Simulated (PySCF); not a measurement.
**Ways to converge the SCF of BBr**

The same problem is solved with other solver options, one edit a run.

Program: PySCF 2.14.0. Level of theory: each script names its method and basis. These are calculated values, not measurements.

1 further run of the same task is left out (it didn't finish).

### Step 1. The starting structure

BBr: 2 atoms, charge 0, spin multiplicity 1.

Bond lengths: B1–Br2 1.930 Å.

### Step 2. Base script

input.py

```python
from pyscf import gto, scf, mp

mol = gto.M(
    atom='B 0 0 0; Br 0 0 1.93',
    basis='6-31g',
    charge=0,
    spin=0,
    verbose=3,
)
mf = scf.UHF(mol)
mf = mf.density_fit(auxbasis='def2-universal-jkfit')
mf.kernel()
mp.MP2(mf, frozen=10).kernel()
mf.dip_moment()
print('orbital energies (hartree):', [e[max(0, n-3):n+3].round(4) for e, n in zip(mf.mo_energy, mol.nelec)])
```

The run is started by

```
$ OMP_NUM_THREADS=1 python input.py
```

The log of this run is left out.

Base result: E(SCF) = -2596.645935 Eh, E(MP2) − E(SCF) = -0.20922 Eh, μ = 0.04 D (of the SCF density).

The bond length is a typed value, not an optimised one.

### Step 3. DIIS space 4

Run 1 changes DIIS space: default → 4.

Changes to input.py since step 2:

```diff
@@ -11,2 +11,3 @@
 mf = mf.density_fit(auxbasis='def2-universal-jkfit')
+mf.diis_space = 4
 mf.kernel()
```

The run is started by

```
$ OMP_NUM_THREADS=1 python input.py
```

The program printed:

```text
converged SCF energy = -2596.6459349183  <S^2> = 9.199681e-10  2S+1 = 1
E(DFUMP2) = -2596.85515453048  E_corr = -0.209219612183701
E(SCS-DFUMP2) = -2596.84230518136  E_corr = -0.196370263066054
Dipole moment(X, Y, Z, Debye):  0.00000,  0.00000,  0.04103
orbital energies (hartree): [array([-0.4597, -0.4597, -0.3736,  0.063 ,  0.063 ,  0.1946]), array([-0.4597, -0.4597, -0.3736,  0.063 ,  0.063 ,  0.1946])]
```

It took 1.8 s on 1 thread of Arm Neoverse N1, shared host.

This run: E(SCF) = -2596.645935 Eh (no change), E(MP2) − E(SCF) = -0.20922 Eh, μ = 0.04 D (of the SCF density).

### Step 4. DIIS space 12

Run 2 changes DIIS space: default → 12.

Changes to input.py since step 2:

```diff
@@ -11,2 +11,3 @@
 mf = mf.density_fit(auxbasis='def2-universal-jkfit')
+mf.diis_space = 12
 mf.kernel()
```

The run is started by

```
$ OMP_NUM_THREADS=1 python input.py
```

The program printed:

```text
converged SCF energy = -2596.64593491832  <S^2> = 8.0284224e-10  2S+1 = 1
E(DFUMP2) = -2596.85515478975  E_corr = -0.209219871430415
E(SCS-DFUMP2) = -2596.84230541059  E_corr = -0.196370492265371
Dipole moment(X, Y, Z, Debye): -0.00000, -0.00000,  0.04103
orbital energies (hartree): [array([-0.4597, -0.4597, -0.3736,  0.063 ,  0.063 ,  0.1946]), array([-0.4597, -0.4597, -0.3736,  0.063 ,  0.063 ,  0.1946])]
```

It took 1.7 s on 1 thread of Arm Neoverse N1, shared host.

This run: E(SCF) = -2596.645935 Eh (no change), E(MP2) − E(SCF) = -0.20922 Eh, μ = 0.04 D (of the SCF density).

### Step 5. Initial guess mod_huckel

Run 3 changes initial guess: minao → mod_huckel.

Changes to input.py since step 2:

```diff
@@ -11,2 +11,3 @@
 mf = mf.density_fit(auxbasis='def2-universal-jkfit')
+mf.init_guess = 'mod_huckel'
 mf.kernel()
```

The run is started by

```
$ OMP_NUM_THREADS=1 python input.py
```

The program printed:

```text
converged SCF energy = -2596.64593491834  <S^2> = 5.2003557e-10  2S+1 = 1
E(DFUMP2) = -2596.85515494593  E_corr = -0.209220027581805
E(SCS-DFUMP2) = -2596.84230554138  E_corr = -0.196370623039933
Dipole moment(X, Y, Z, Debye): -0.00000, -0.00000,  0.04102
orbital energies (hartree): [array([-0.4597, -0.4597, -0.3736,  0.063 ,  0.063 ,  0.1946]), array([-0.4597, -0.4597, -0.3736,  0.063 ,  0.063 ,  0.1946])]
```

Run time: 1.9 s. Hardware: 1 thread of Arm Neoverse N1, shared host.

Result: E(SCF) = -2596.645935 Eh (no change), E(MP2) − E(SCF) = -0.20922 Eh, μ = 0.04 D (of the SCF density).

### Step 6. Point-group symmetry on

Run 4 changes point-group symmetry: off → on.

Changes to input.py since step 2:

```diff
@@ -7,2 +7,3 @@
     spin=0,
+    symmetry=True,
     verbose=3,
```

The run is started by

```
$ OMP_NUM_THREADS=1 python input.py
```

The program printed:

```text
converged SCF energy = -2596.64593491832  <S^2> = 8.0282447e-10  2S+1 = 1
E(DFUMP2) = -2596.85515478976  E_corr = -0.209219871430417
E(SCS-DFUMP2) = -2596.84230541059  E_corr = -0.196370492265374
Dipole moment(X, Y, Z, Debye):  0.00000,  0.00000,  0.04103
orbital energies (hartree): [array([-0.4597, -0.4597, -0.3736,  0.063 ,  0.063 ,  0.1946]), array([-0.4597, -0.4597, -0.3736,  0.063 ,  0.063 ,  0.1946])]
```

Wall time 1.9 s (1 thread of Arm Neoverse N1, shared host).

This run: E(SCF) = -2596.645935 Eh (no change), E(MP2) − E(SCF) = -0.20922 Eh, μ = 0.04 D (of the SCF density).

### Step 7. Initial guess sap

Run 5 changes initial guess: minao → sap.

Changes to input.py since step 2:

```diff
@@ -11,2 +11,3 @@
 mf = mf.density_fit(auxbasis='def2-universal-jkfit')
+mf.init_guess = 'sap'
 mf.kernel()
```

The run is started by

```
$ OMP_NUM_THREADS=1 python input.py
```

The program printed:

```text
Found SAP basis sapgrasplarge
converged SCF energy = -2596.64593491839  <S^2> = 4.6547655e-11  2S+1 = 1
E(DFUMP2) = -2596.8551549466  E_corr = -0.209220028212435
E(SCS-DFUMP2) = -2596.84230553974  E_corr = -0.196370621353968
Dipole moment(X, Y, Z, Debye): -0.00000, -0.00000,  0.04102
orbital energies (hartree): [array([-0.4597, -0.4597, -0.3736,  0.063 ,  0.063 ,  0.1946]), array([-0.4597, -0.4597, -0.3736,  0.063 ,  0.063 ,  0.1946])]
```

It took 1.9 s on 1 thread of Arm Neoverse N1, shared host.

Result: E(SCF) = -2596.645935 Eh (no change), E(MP2) − E(SCF) = -0.20922 Eh, μ = 0.04 D (of the SCF density).

### Step 8. Level shift 0.1 hartree

Run 6 changes level shift: none → 0.1 hartree.

Changes to input.py since step 2:

```diff
@@ -11,2 +11,3 @@
 mf = mf.density_fit(auxbasis='def2-universal-jkfit')
+mf.level_shift = 0.1
 mf.kernel()
```

The run is started by

```
$ OMP_NUM_THREADS=1 python input.py
```

The program printed:

```text
converged SCF energy = -2596.64593491832  <S^2> = 8.9506358e-10  2S+1 = 1
E(DFUMP2) = -2596.85515482579  E_corr = -0.20921990747827
E(SCS-DFUMP2) = -2596.84230543727  E_corr = -0.196370518956965
Dipole moment(X, Y, Z, Debye):  0.00000,  0.00000,  0.04102
orbital energies (hartree): [array([-0.4597, -0.4597, -0.3736,  0.063 ,  0.063 ,  0.1946]), array([-0.4597, -0.4597, -0.3736,  0.063 ,  0.063 ,  0.1946])]
```

Wall time 1.9 s (1 thread of Arm Neoverse N1, shared host).

Outcome: E(SCF) = -2596.645935 Eh (no change), E(MP2) − E(SCF) = -0.20922 Eh, μ = 0.04 D (of the SCF density).

### Step 9. Side by side

```tsv
run	E(SCF) (hartree)	from base (eV)	gap (eV)	SCF dipole (D)	after the SCF
base	-2596.645935	0	11.88	0.04	MP2 correlation -5.693 eV, core frozen
DIIS space 4	-2596.645935	0.0000	11.88	0.04	MP2 correlation -5.693 eV, core frozen
DIIS space 12	-2596.645935	0.0000	11.88	0.04	MP2 correlation -5.693 eV, core frozen
initial guess mod_huckel	-2596.645935	0.0000	11.88	0.04	MP2 correlation -5.693 eV, core frozen
point-group symmetry on	-2596.645935	0.0000	11.88	0.04	MP2 correlation -5.693 eV, core frozen
initial guess sap	-2596.645935	0.0000	11.88	0.04	MP2 correlation -5.693 eV, core frozen
level shift 0.1 hartree	-2596.645935	0.0000	11.88	0.04	MP2 correlation -5.693 eV, core frozen
```

Wall time on 1 thread of Arm Neoverse N1, shared host, start-up included: base 1.8 s; DIIS space 4 1.8 s; DIIS space 12 1.7 s; initial guess mod_huckel 1.9 s; point-group symmetry on 1.9 s; initial guess sap 1.9 s; level shift 0.1 hartree 1.9 s.

What this shows: No change of the SCF energy comes from DIIS space 4 or DIIS space 12 or initial guess mod_huckel or point-group symmetry on or initial guess sap or level shift 0.1 hartree.
